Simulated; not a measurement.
# TaSb4Au: one candidate of a structure search, part 4 of 4

The task: take a trial cell of TaSb4Au to zero force and stress.

DFT PBE, scalar-relativistic, plane waves, PAW. Earlier steps stand in the parts before.

## 5. Full relaxation

The end of the coarse run is made exact in the group found at a tolerance of 0.06 Å and reduced to its primitive cell.

Input file input.yaml:

```yaml
crystal:
  lattice:
    - [5.2615225491, 0.0, 0.0]
    - [-2.6307612746, 4.5566121901, 0.0]
    - [0.0, 0.0, 10.5016129116]
  atoms:
    - { symbol: Ta, position: [0.0, 0.0, 0.0] }
    - { symbol: Sb, position: [0.3333333333, 0.6666666667, 0.5] }
    - { symbol: Sb, position: [0.6666666667, 0.3333333333, 0.5] }
    - { symbol: Sb, position: [0.0, 0.0, 0.7530857656] }
    - { symbol: Sb, position: [0.0, 0.0, 0.2469142344] }
    - { symbol: Au, position: [0.0, 0.0, 0.5] }
basis:
  ecutwfc: 420
kpoints:
  mp_grid: { grid: [12, 12, 4] }
hamiltonian:
  xc: pbe
scf:
  occupations: { method: gaussian, width: 0.1 }
output:
  forces: true
  stress: true
  eigenvalues: true
relax:
  adjacent_minimum: "off"
  f_tol: 0.01
  max_steps: 80
  cell: { stress_tol: 0.05 }
```

Started as:

```console
$ dft run input.yaml --threads 1 --pin off --max-ram 2560MiB --backend cpu --events-out ev --progress --plain --runs-dir out
```

Standard output:

```text
Warning: RAYON_NUM_THREADS=1 ignored (pool sized by the plan → 1); use --threads N
Engine: dft, aarch64-unknown-linux-gnu
Pseudopotentials: kind: paw
Pseudopotential: Ta, paw, valence charge 13, recommended cutoff 420 eV (normal), Ta.paw
Pseudopotential: Sb, paw, valence charge 15, recommended cutoff 420 eV (normal), Sb.paw
Pseudopotential: Au, paw, valence charge 19, recommended cutoff 420 eV (normal), Au.paw
Functional definition: PBE
  parameter kappa = 0.804
  parameter beta = 0.06672455060314922
  exchange = pbe_x(kappa = kappa, mu = beta*pi^2/3)
  correlation = pbe_c(beta = beta)
Crystal: 6 atoms, lattice volume = 251.773 Å³
Basis set: ecut = 420 eV, 4913 PW (Γ), exchange–correlation on 72×72×144 points (8 copies of the dense FFT grid, shifted against one another)
Bands: 56, of which v1, the nominal top of the filled ones, is band 46 counted from 1 (45 counted from 0)
Symmetry: 24 space group operations
Space group: P6/mmm (ITA 191), of the structure as read, at distance tolerance 6.3e-5 Å
k-points: 57 of 576
Non-local potential: Ta, projectors of the file, l = 0: 3, l = 1: 2, l = 2: 2, l = 3: 1
Non-local potential: Sb, projectors of the file, l = 0: 2, l = 1: 2, l = 2: 2, l = 3: 2
Non-local potential: Au, projectors of the file, l = 0: 3, l = 1: 2, l = 2: 2, l = 3: 1
PAW form: soft (Blöchl's): semilocal exchange-correlation on the pseudo side does not see the compensation charge
PAW one-centre angular grid: Ta, 590 points (default); XC on 64 Gauss nodes
PAW one-centre angular grid: Sb, 590 points (default); XC on 64 Gauss nodes
PAW one-centre angular grid: Au, 590 points (default); XC on 64 Gauss nodes
Initial density: superposition of atomic densities (neutral atoms: chi_scale 0, normalization atom), corrected by the library's trained network
Initial wavefunctions: pseudopotential atomic-orbital guess
Functional: x = pbe(κ = 0.804, μ = 0.2195149727645171), c = pbe(β = 0.06672455060314922)
SCF iter   1: F=—  HF=-49011.207759 eV  |F-HF|=—  |Δ(HF+E_count)|=         —  Δρ=8.94e-3  dr2=1.01e0  ethr=1.77e-3  ⟨swp⟩=8.1  Hψ=12886  notcnv=0
preconditioner: auto → LDOS  [metal: Δε(μ)=0.013 eV  Ē_g=6.054 eV  σ=0.100 eV  W_gap=0.07  n_scr=48 (ndim 8)  ℏωp=14.0 eV  f_vac=0.214  D(μ)=11.25/eV (n_scr^D=110)  β→1.0]
SCF iter   2: F=—  HF=-49011.159046 eV  |F-HF|=—  |Δ(HF+E_count)|=   4.87e-2  Δρ=3.43e-3  dr2=7.58e-2  ethr=1.10e-3  ⟨swp⟩=2.0  Hψ=4086  notcnv=0  defer=85
SCF iter   3: F=—  HF=-49011.152235 eV  |F-HF|=—  |Δ(HF+E_count)|=   6.81e-3  Δρ=1.58e-3  dr2=1.42e-2  ethr=8.24e-5  ⟨swp⟩=2.0  Hψ=4459  notcnv=0  defer=91
SCF iter   4: F=—  HF=-49011.150801 eV  |F-HF|=—  |Δ(HF+E_count)|=   1.43e-3  Δρ=5.59e-4  dr2=1.19e-3  ethr=1.54e-5  ⟨swp⟩=2.0  Hψ=4623  notcnv=0  defer=91
SCF iter   5: F=—  HF=-49011.150570 eV  |F-HF|=—  |Δ(HF+E_count)|=   2.32e-4  Δρ=1.86e-4  dr2=1.55e-4  ethr=1.29e-6  ⟨swp⟩=2.0  Hψ=4702  notcnv=0  defer=91
SCF iter   6: F=—  HF=-49011.150552 eV  |F-HF|=—  |Δ(HF+E_count)|=   1.76e-5  Δρ=6.17e-5  dr2=2.55e-5  ethr=1.68e-7  ⟨swp⟩=2.0  Hψ=4704  notcnv=0  defer=91
SCF iter   7: F=—  HF=-49011.150682 eV  |F-HF|=—  |Δ(HF+E_count)|=   1.30e-4  Δρ=2.80e-5  dr2=7.29e-6  ethr=2.77e-8  ⟨swp⟩=2.0  Hψ=3626  notcnv=0  defer=89
SCF iter   8: F=—  HF=-49011.150682 eV  |F-HF|=—  |Δ(HF+E_count)|=   9.63e-8  Δρ=8.29e-6  dr2=4.35e-7  ethr=7.92e-9  ⟨swp⟩=1.9  Hψ=3150  notcnv=0  defer=89
SCF iter   9: F=—  HF=-49011.150682 eV  |F-HF|=—  |Δ(HF+E_count)|=   5.79e-8  Δρ=3.42e-6  dr2=1.41e-7  ethr=1.09e-10  ⟨swp⟩=11.7  Hψ=13331  notcnv=0
SCF iter  10: F=-49011.150682 eV  HF=-49011.150682 eV  |F-HF|=1.98e-9  |Δ(HF+E_count)|=   5.28e-9  Δρ=6.11e-7  dr2=3.45e-9  ethr=1.09e-10  ⟨swp⟩=4.1  Hψ=9403  notcnv=0
SCF 1 converged in 10 iterations: F = -49011.150682 eV  dr2 = 3.45e-9
relax step   1: F+E_penalty+E_count = -49011.15068172 eV  Δ(F+E_penalty+E_count) = +0.000e0 eV  max|allowed force component| = 7.441e-2 eV/Å  Δτ_max = 0.0000 Å  P = -0.092 GPa  Ω = 251.773 Å³  (10 SCF iters, dr2 threshold 1.00e-7 eV, accepted)
Crystal: 6 atoms, lattice volume = 251.673 Å³
Basis set: ecut = 420 eV, 4877 PW (Γ), exchange–correlation on 72×72×144 points (8 copies of the dense FFT grid, shifted against one another)
Initial density: handed on by an earlier stage of this run
Initial wavefunctions: those handed on with the density
iter 1 solved again at ethr=1.80e-5 eV; its pass at ethr=3.10e-3 eV (dr2=1.65e-2 eV) is discarded
SCF iter   1: F=—  HF=-49011.153818 eV  |F-HF|=—  |Δ(HF+E_count)|=         —  Δρ=1.30e-3  dr2=1.78e-2  ethr=1.80e-5  ⟨swp⟩=2.0  Hψ=16075  notcnv=0
preconditioner: auto → LDOS  [metal: Δε(μ)=0.006 eV  Ē_g=5.994 eV  σ=0.100 eV  W_gap=0.04  n_scr=48 (ndim 8)  ℏωp=14.0 eV  f_vac=0.206  D(μ)=11.40/eV (n_scr^D=110)  β→1.0]
SCF iter   2: F=—  HF=-49011.152826 eV  |F-HF|=—  |Δ(HF+E_count)|=   9.91e-4  Δρ=9.91e-4  dr2=4.26e-3  ethr=1.80e-5  ⟨swp⟩=2.2  Hψ=5580  notcnv=0
SCF iter   3: F=—  HF=-49011.152066 eV  |F-HF|=—  |Δ(HF+E_count)|=   7.61e-4  Δρ=2.39e-4  dr2=9.60e-4  ethr=4.64e-6  ⟨swp⟩=2.1  Hψ=5707  notcnv=0
SCF iter   4: F=—  HF=-49011.151997 eV  |F-HF|=—  |Δ(HF+E_count)|=   6.87e-5  Δρ=9.58e-5  dr2=6.84e-5  ethr=1.04e-6  ⟨swp⟩=1.0  Hψ=3192  notcnv=0
SCF iter   5: F=—  HF=-49011.152137 eV  |F-HF|=—  |Δ(HF+E_count)|=   1.40e-4  Δρ=2.00e-5  dr2=2.36e-6  ethr=7.43e-8  ⟨swp⟩=2.3  Hψ=4468  notcnv=0
SCF iter   6: F=-49011.152137 eV  HF=-49011.152137 eV  |F-HF|=2.07e-7  |Δ(HF+E_count)|=   2.15e-7  Δρ=9.82e-6  dr2=4.93e-7  ethr=6.52e-10  ⟨swp⟩=7.2  Hψ=13306  notcnv=0
SCF 2 converged in 6 iterations: F = -49011.152137 eV  dr2 = 4.93e-7
relax step   2: F+E_penalty+E_count = -49011.15213718 eV  Δ(F+E_penalty+E_count) = -1.455e-3 eV  max|allowed force component| = 2.094e-1 eV/Å  Δτ_max = 0.0075 Å  P = +0.213 GPa  Ω = 251.673 Å³  energy of the carried Pulay correction = +1.563e-5 eV  (6 SCF iters, dr2 threshold 6.00e-7 eV, accepted)
Crystal: 6 atoms, lattice volume = 252.306 Å³
iter 1 solved again at ethr=4.27e-5 eV; its pass at ethr=3.10e-3 eV (dr2=3.93e-2 eV) is discarded
SCF iter   1: F=—  HF=-49011.156466 eV  |F-HF|=—  |Δ(HF+E_count)|=         —  Δρ=1.41e-3  dr2=3.94e-2  ethr=4.27e-5  ⟨swp⟩=1.0  Hψ=11118  notcnv=0
preconditioner: auto → LDOS  [metal: Δε(μ)=0.001 eV  Ē_g=5.997 eV  σ=0.100 eV  W_gap=0.01  n_scr=48 (ndim 8)  ℏωp=14.0 eV  f_vac=0.208  D(μ)=11.54/eV (n_scr^D=110)  β→1.0]
SCF iter   2: F=—  HF=-49011.155020 eV  |F-HF|=—  |Δ(HF+E_count)|=   1.45e-3  Δρ=6.99e-4  dr2=2.40e-3  ethr=4.27e-5  ⟨swp⟩=1.8  Hψ=3311  notcnv=0
SCF iter   3: F=—  HF=-49011.154766 eV  |F-HF|=—  |Δ(HF+E_count)|=   2.55e-4  Δρ=2.58e-4  dr2=1.19e-3  ethr=2.61e-6  ⟨swp⟩=2.2  Hψ=5165  notcnv=0
SCF iter   4: F=—  HF=-49011.154701 eV  |F-HF|=—  |Δ(HF+E_count)|=   6.44e-5  Δρ=8.40e-5  dr2=1.23e-4  ethr=1.29e-6  ⟨swp⟩=1.0  Hψ=3192  notcnv=0
SCF iter   5: F=—  HF=-49011.154832 eV  |F-HF|=—  |Δ(HF+E_count)|=   1.31e-4  Δρ=1.29e-5  dr2=2.54e-6  ethr=1.34e-7  ⟨swp⟩=1.1  Hψ=3197  notcnv=0
SCF iter   6: F=-49011.154832 eV  HF=-49011.154832 eV  |F-HF|=3.01e-8  |Δ(HF+E_count)|=   2.76e-8  Δρ=3.39e-6  dr2=6.67e-8  ethr=6.52e-10  ⟨swp⟩=7.1  Hψ=12612  notcnv=0
SCF 3 converged in 6 iterations: F = -49011.154832 eV  dr2 = 6.67e-8
relax step   3: F+E_penalty+E_count = -49011.15483239 eV  Δ(F+E_penalty+E_count) = -2.695e-3 eV  max|allowed force component| = 4.984e-2 eV/Å  Δτ_max = 0.0132 Å  P = +0.061 GPa  Ω = 252.306 Å³  energy of the carried Pulay correction = -8.327e-5 eV  (6 SCF iters, dr2 threshold 6.00e-7 eV, accepted)
Crystal: 6 atoms, lattice volume = 252.918 Å³
Basis set: ecut = 420 eV, 4925 PW (Γ), exchange–correlation on 72×72×144 points (8 copies of the dense FFT grid, shifted against one another)
iter 1 solved again at ethr=1.93e-6 eV; its pass at ethr=3.10e-3 eV (dr2=1.78e-3 eV) is discarded
SCF iter   1: F=—  HF=-49011.154946 eV  |F-HF|=—  |Δ(HF+E_count)|=         —  Δρ=3.40e-4  dr2=1.94e-3  ethr=1.93e-6  ⟨swp⟩=2.9  Hψ=13970  notcnv=0
preconditioner: auto → LDOS  [metal: Δε(μ)=0.008 eV  Ē_g=5.978 eV  σ=0.100 eV  W_gap=0.05  n_scr=48 (ndim 8)  ℏωp=14.0 eV  f_vac=0.208  D(μ)=11.57/eV (n_scr^D=110)  β→1.0]
SCF iter   2: F=—  HF=-49011.154837 eV  |F-HF|=—  |Δ(HF+E_count)|=   1.08e-4  Δρ=1.25e-4  dr2=6.87e-5  ethr=1.93e-6  ⟨swp⟩=1.6  Hψ=3267  notcnv=0
SCF iter   3: F=—  HF=-49011.154963 eV  |F-HF|=—  |Δ(HF+E_count)|=   1.26e-4  Δρ=9.24e-5  dr2=6.85e-5  ethr=7.46e-8  ⟨swp⟩=2.0  Hψ=5359  notcnv=0
SCF iter   4: F=—  HF=-49011.154954 eV  |F-HF|=—  |Δ(HF+E_count)|=   9.31e-6  Δρ=1.32e-5  dr2=8.60e-7  ethr=7.45e-8  ⟨swp⟩=2.0  Hψ=4720  notcnv=0
SCF iter   5: F=-49011.154954 eV  HF=-49011.154954 eV  |F-HF|=1.04e-7  |Δ(HF+E_count)|=   1.90e-8  Δρ=4.67e-6  dr2=1.44e-7  ethr=1.69e-10  ⟨swp⟩=7.0  Hψ=12722  notcnv=0
SCF 4 converged in 5 iterations: F = -49011.154954 eV  dr2 = 1.44e-7
relax step   4: F+E_penalty+E_count = -49011.15495352 eV  Δ(F+E_penalty+E_count) = -1.211e-4 eV  max|allowed force component| = 6.412e-3 eV/Å  Δτ_max = 0.0039 Å  P = -0.036 GPa  Ω = 252.918 Å³  energy of the carried Pulay correction = -1.787e-4 eV  (5 SCF iters, dr2 threshold 1.55e-7 eV, accepted)
Crystal: 6 atoms, lattice volume = 252.693 Å³
iter 1 solved again at ethr=5.44e-7 eV; its pass at ethr=3.10e-3 eV (dr2=5.01e-4 eV) is discarded
SCF iter   1: F=—  HF=-49011.154910 eV  |F-HF|=—  |Δ(HF+E_count)|=         —  Δρ=1.53e-4  dr2=5.18e-4  ethr=5.44e-7  ⟨swp⟩=1.0  Hψ=10874  notcnv=0
preconditioner: auto → LDOS  [metal: Δε(μ)=0.007 eV  Ē_g=5.976 eV  σ=0.100 eV  W_gap=0.04  n_scr=48 (ndim 8)  ℏωp=14.0 eV  f_vac=0.208  D(μ)=11.55/eV (n_scr^D=110)  β→1.0]
SCF iter   2: F=—  HF=-49011.154896 eV  |F-HF|=—  |Δ(HF+E_count)|=   1.32e-5  Δρ=6.24e-5  dr2=1.85e-5  ethr=5.44e-7  ⟨swp⟩=1.4  Hψ=3218  notcnv=0
SCF iter   3: F=—  HF=-49011.154869 eV  |F-HF|=—  |Δ(HF+E_count)|=   2.79e-5  Δρ=3.52e-5  dr2=1.55e-5  ethr=2.01e-8  ⟨swp⟩=2.0  Hψ=5439  notcnv=0
SCF iter   4: F=—  HF=-49011.154873 eV  |F-HF|=—  |Δ(HF+E_count)|=   4.08e-6  Δρ=1.07e-5  dr2=1.69e-6  ethr=1.69e-8  ⟨swp⟩=1.2  Hψ=3204  notcnv=0
SCF iter   5: F=—  HF=-49011.155024 eV  |F-HF|=—  |Δ(HF+E_count)|=   1.51e-4  Δρ=1.73e-6  dr2=3.40e-8  ethr=1.84e-9  ⟨swp⟩=1.6  Hψ=3277  notcnv=0
SCF iter   6: F=-49011.155024 eV  HF=-49011.155024 eV  |F-HF|=8.59e-10  |Δ(HF+E_count)|=   1.22e-9  Δρ=4.69e-7  dr2=1.32e-9  ethr=1.12e-11  ⟨swp⟩=5.0  Hψ=10996  notcnv=0
SCF 5 converged in 6 iterations: F = -49011.155024 eV  dr2 = 1.32e-9
relax step   5: F+E_penalty+E_count = -49011.15502353 eV  Δ(F+E_penalty+E_count) = -7.001e-5 eV  max|allowed force component| = 2.146e-4 eV/Å  Δτ_max = 0.0006 Å  P = -0.000 GPa  Ω = 252.693 Å³  energy of the carried Pulay correction = -1.436e-4 eV  (6 SCF iters, dr2 threshold 1.03e-8 eV, accepted)
Initial wavefunctions: pseudopotential atomic-orbital guess (no wavefunctions were taken with the density)
iter 1 solved again at ethr=1.03e-6 eV; its pass at ethr=3.10e-3 eV (dr2=9.50e-4 eV) is discarded
SCF iter   1: F=—  HF=-49011.154524 eV  |F-HF|=—  |Δ(HF+E_count)|=         —  Δρ=5.88e-5  dr2=2.24e-7  ethr=1.03e-6  ⟨swp⟩=3.1  Hψ=20031  notcnv=0
eigensolver tolerance schedule: the retry pair's looser diagonalisation over-reported the residual by 4242.22 of it (diagonalisation noise at an unbounded share of the residual, at the tolerance the schedule requests for it); recorded, not acted on — ethr = c·dr2/N_el stays at c = 1.0e-1
preconditioner: auto → LDOS  [metal: Δε(μ)=0.007 eV  Ē_g=5.978 eV  σ=0.100 eV  W_gap=0.04  n_scr=48 (ndim 8)  ℏωp=14.0 eV  f_vac=0.208  D(μ)=11.55/eV (n_scr^D=110)  β→1.0]
SCF iter   2: F=—  HF=-49011.155136 eV  |F-HF|=—  |Δ(HF+E_count)|=   6.12e-4  Δρ=2.41e-6  dr2=1.86e-8  ethr=2.43e-10  ⟨swp⟩=3.1  Hψ=6931  notcnv=0
SCF iter   3: F=—  HF=-49011.155136 eV  |F-HF|=—  |Δ(HF+E_count)|=   7.98e-9  Δρ=1.24e-6  dr2=3.98e-9  ethr=2.02e-11  ⟨swp⟩=2.0  Hψ=5865  notcnv=0
SCF iter   4: F=—  HF=-49011.155136 eV  |F-HF|=—  |Δ(HF+E_count)|=  8.22e-10  Δρ=4.60e-7  dr2=9.31e-10  ethr=4.33e-12  ⟨swp⟩=2.0  Hψ=5834  notcnv=0
SCF iter   5: F=—  HF=-49011.155136 eV  |F-HF|=—  |Δ(HF+E_count)|=   2.91e-9  Δρ=2.82e-7  dr2=6.65e-10  ethr=1.01e-12  ⟨swp⟩=2.0  Hψ=4828  notcnv=0
SCF iter   6: F=—  HF=-49011.155136 eV  |F-HF|=—  |Δ(HF+E_count)|=  2.91e-11  Δρ=8.73e-8  dr2=9.34e-11  ethr=1.00e-12  ⟨swp⟩=2.0  Hψ=3481  notcnv=0
SCF iter   7: F=-49011.155136 eV  HF=-49011.155136 eV  |F-HF|=1.46e-11  |Δ(HF+E_count)|=    0.00e0  Δρ=4.79e-8  dr2=2.44e-11  ethr=1.00e-12  ⟨swp⟩=5.1  Hψ=10532  notcnv=0
SCF 6 converged in 7 iterations: F = -49011.155136 eV  dr2 = 2.44e-11
relax step   6: F+E_penalty+E_count = -49011.15513566 eV  Δ(F+E_penalty+E_count) = -1.121e-4 eV  max|allowed force component| = 1.712e-4 eV/Å  Δτ_max = 0.0000 Å  P = -0.000 GPa  Ω = 252.693 Å³  stress off target by 1.13e-3 GPa  SCF on the basis re-selected at this cell (its energy is not comparable with the rows above)  (7 SCF iters)
basis re-selected at this cell: Δ(F+E_penalty+E_count) = -1.121e-4 eV, ΔP = +0.000 GPa vs the last step (what re-selecting the basis moved, of the pressure what is left beyond the Pulay correction that the steps carried, after the strain that the cell walked since its last selection, with what the two solves' SCF thresholds leave and, on support functions, any second-order correction that the steps lacked; it is no measure of the basis error at this ecutwfc). This SCF's stress stands 1.13e-3 GPa from its target on what of the cell is left free (relax.cell.stress_tol is 5.00e-2 GPa) and its largest allowed force component is 1.71e-4 eV/Å (relax.f_tol is 1.00e-2 eV/Å): within both
SCF converged after 7 iterations
Free energy (F): -49011.155136 eV
Harris-Foulkes:  -49011.155136 eV  (|F-HF|=1.46e-11)
Internal energy: -49011.097384 eV  (E = F + TS)
E sigma→0 (E₀):  -49011.126260 eV
Entropy (-TS):   -0.057751 eV (-9.625 meV/atom)
Fermi energy:    5.631386 eV
--- Per-component energies (eV) ---
  E_band       = -1695.629264
  E_kinetic    = 1788.349449
  E_local      = -16532.897067  (includes V_loc(G=0)·N_el)
  E_nonlocal   = 1535.070351
  E_hartree    = 7407.350848
  E_xc         = -991.661476
  E_vxc        = -852.507004  (∫ρ·V_xc dr)
  E_paw        = -36402.237695  (= ΣΔE_a)
  E_vpaw       = -2448.348002  (= ΣTr[D̂ρ^β])
  E_aug_tail   = 0.001568  (compensation charges beyond the density's cutoff)
  E_ewald      = -5815.073363
  E_smearing   = -0.057751  (= −TS)
  E_closure    = -0.000000  (closes the sum)
  Σ components = -49011.155136   (vs F -49011.155136, Δ=0.00e0)
--- Forces (eV/Å), atoms counted from 1 ---
  atom   1  Ta    -0.00000000     0.00000000     0.00000000
  atom   2  Sb    -0.00000000    -0.00000000     0.00000000
  atom   3  Sb    -0.00000000     0.00000000     0.00000000
  atom   4  Sb     0.00000000    -0.00000000    -0.00017122
  atom   5  Sb     0.00000000     0.00000000     0.00017122
  atom   6  Au     0.00000000    -0.00000000     0.00000000
  max |Σ_I F_I| component: 5.55e-17 eV/Å
--- Stress (GPa, compression-positive) ---
       -0.001131       0.000000       0.000000
        0.000000      -0.001131       0.000000
        0.000000       0.000000       0.001118
  P = ⅓ Tr σ = -0.0004 GPa (-0.004 kbar)
--- Band table (eV; the first three rows and the last of 57) ---
  k-point 0: bands = ["-100.3884", "-63.2918", "-51.9318", "-51.7827", "-51.7827", "-29.9808", "-29.9808", "-29.3046", "-23.5996", "-23.5996", "-23.5373", "-23.5373", "-23.5366", "-23.5250", "-23.5250", "-23.4859", "-23.4859", "-23.4553", "-22.9440", "-22.9440", "-22.9440", "-22.9440", "-22.9394", "-22.8891", "-22.8874", "-22.8874", "-22.8845", "-22.8845", "-5.8504", "-3.5266", "-2.9618", "-0.8254", "0.0517", "0.0517", "0.0859", "0.8710", "0.8710", "2.9022", "3.3157", "4.2492", "4.2492", "4.4720", "4.4720", "4.6584", "4.6584", "4.6923", "5.4940", "5.8822", "5.8822", "6.6112", "6.6112", "6.7018", "7.0492", "7.8749", "7.8749", "10.5836"]
  k-point 1: bands = ["-100.3884", "-63.2918", "-51.9318", "-51.7827", "-51.7827", "-29.9808", "-29.9808", "-29.3046", "-23.5996", "-23.5996", "-23.5373", "-23.5373", "-23.5366", "-23.5250", "-23.5250", "-23.4859", "-23.4859", "-23.4553", "-22.9440", "-22.9440", "-22.9440", "-22.9440", "-22.9360", "-22.8925", "-22.8872", "-22.8872", "-22.8847", "-22.8847", "-5.8463", "-3.4864", "-3.0667", "-0.8254", "0.0517", "0.0517", "0.3867", "0.8730", "0.8730", "2.3637", "3.6161", "4.0841", "4.0841", "4.4721", "4.4721", "4.5482", "4.9698", "4.9698", "5.1426", "5.8815", "5.8815", "6.2914", "6.2914", "7.0487", "7.6039", "8.1105", "8.1105", "10.1919"]
  k-point 2: bands = ["-100.3884", "-63.2918", "-51.9318", "-51.7827", "-51.7827", "-29.9808", "-29.9808", "-29.3046", "-23.5996", "-23.5996", "-23.5373", "-23.5373", "-23.5366", "-23.5250", "-23.5250", "-23.4859", "-23.4859", "-23.4553", "-22.9440", "-22.9440", "-22.9440", "-22.9440", "-22.9320", "-22.8966", "-22.8869", "-22.8869", "-22.8850", "-22.8850", "-5.8420", "-3.4179", "-3.1950", "-0.8254", "0.0517", "0.0517", "0.8491", "0.8750", "0.8750", "1.7848", "3.8444", "3.9868", "3.9868", "4.2976", "4.4723", "4.4723", "5.0461", "5.3294", "5.3294", "5.8808", "5.8808", "5.9007", "5.9007", "7.0483", "8.3067", "8.3067", "8.5777", "10.1244"]
  k-point 56: bands = ["-100.3884", "-63.2918", "-51.9318", "-51.7827", "-51.7827", "-29.9811", "-29.9811", "-29.3046", "-23.6452", "-23.5889", "-23.5889", "-23.5294", "-23.5056", "-23.5056", "-23.4910", "-23.4815", "-23.4752", "-23.4752", "-22.9439", "-22.9439", "-22.9439", "-22.9439", "-22.9319", "-22.8965", "-22.8870", "-22.8870", "-22.8850", "-22.8850", "-3.9156", "-3.9156", "-3.5016", "-3.2572", "-0.4426", "0.7052", "0.7052", "0.9985", "1.0347", "1.0347", "2.4830", "4.0919", "4.0919", "4.2172", "4.2172", "5.7487", "5.7849", "5.8320", "5.8320", "5.8679", "5.8679", "6.2975", "6.2975", "7.5004", "7.5004", "9.1947", "9.4175", "9.4175"]
--- Relaxed structure (5 steps of the walk, 5 accepted, 1 SCFs on fresh bases) ---
  F+E_penalty+E_count = -49011.15513566 eV   max|allowed force component| = 1.712e-4 eV/Å   (the final SCF, on the basis selected at the relaxed cell)
  cell:  # Å, volume = 252.6930 Å³
    - [5.285855534991955, 2.9001076551419635e-11, 0.0]
    - [-2.6429277675210936, 4.5776851740231175, 0.0]
    - [0.0, 0.0, 10.443163466246036]
  atoms:
    - { symbol: Ta, position: [7.937974381043589e-35, 3.331438400297395e-35, -1.3765532102697647e-20] }
    - { symbol: Sb, position: [0.3333333333333333, 0.6666666666666667, 0.5] }
    - { symbol: Sb, position: [0.666666666666667, 0.33333333333333337, 0.5] }
    - { symbol: Sb, position: [4.0820690279068893e-35, -1.8638443914098077e-35, 0.7528601393481897] }
    - { symbol: Sb, position: [3.1719213015568456e-35, -3.668985022610292e-36, 0.24713986065181023] }
    - { symbol: Au, position: [2.987597357981793e-35, 8.65880465269678e-36, 0.5] }
```

Wall time 3.9 min (1 thread of Arm Neoverse V2, shared host); peak memory 0.86 GiB.

Relaxation path:

| step | E - E(step 1) (eV/cell) | largest force component (eV/Å) | pressure (GPa) | volume (Å³) |
| --- | --- | --- | --- | --- |
| 1 | 0.0000 | 0.0744 | -0.09 | 251.77 |
| 2 | -0.0015 | 0.2094 | 0.21 | 251.67 |
| 3 | -0.0042 | 0.0498 | 0.06 | 252.31 |
| 4 | -0.0043 | 0.0064 | -0.04 | 252.92 |
| 5 | -0.0043 | 0.0002 | 0.00 | 252.69 |
| 6 | -0.0045 | 0.0002 | 0.00 | 252.69 |

Step 1 is the start. Step 6 repeats the geometry before it on a plane-wave basis chosen anew for that cell, so its energy need not be comparable with the rows above.

|  | before | after | change |
| --- | --- | --- | --- |
| a (Å) | 5.262 | 5.286 | +0.5 % |
| b (Å) | 5.262 | 5.286 | +0.5 % |
| c (Å) | 10.502 | 10.443 | -0.6 % |
| volume (Å³/atom) | 41.96 | 42.12 | +0.4 % |
| shortest distance (Å) | 2.593 | 2.581 | -0.5 % |
| space group (0.01 Å) | P6/mmm | P6/mmm | same |

Forces and stress were held to the start's 24 operations: a distortion of lower symmetry was not tested.

## 6. Outcome

What follows sums up all 4 parts. Changes of volume or cell count from the first structure of part 1.

```
                              quantity                                                                        value
symmetry at the end (tolerance 0.05 Å)                                                 space group P6/mmm (No. 191)
                     conventional cell  a = 5.286 Å, b = 5.286 Å, c = 10.443 Å, α = 90.00°, β = 90.00°, γ = 120.00°
                                volume                                                                42.12 Å³/atom
              energy over the elements                                                                +1.40 eV/atom
                       gap on the mesh                                                                 none (metal)
```

The space group P6/mmm (No. 191) is kept, and the volume per atom grows by 4.9 % from the first guess. With a positive formation energy it can't be a ground state. No finished test with a distortion of lower symmetry is shown, so the end may be a saddle point. Spin-orbit coupling is left out for Au, Sb, Ta.
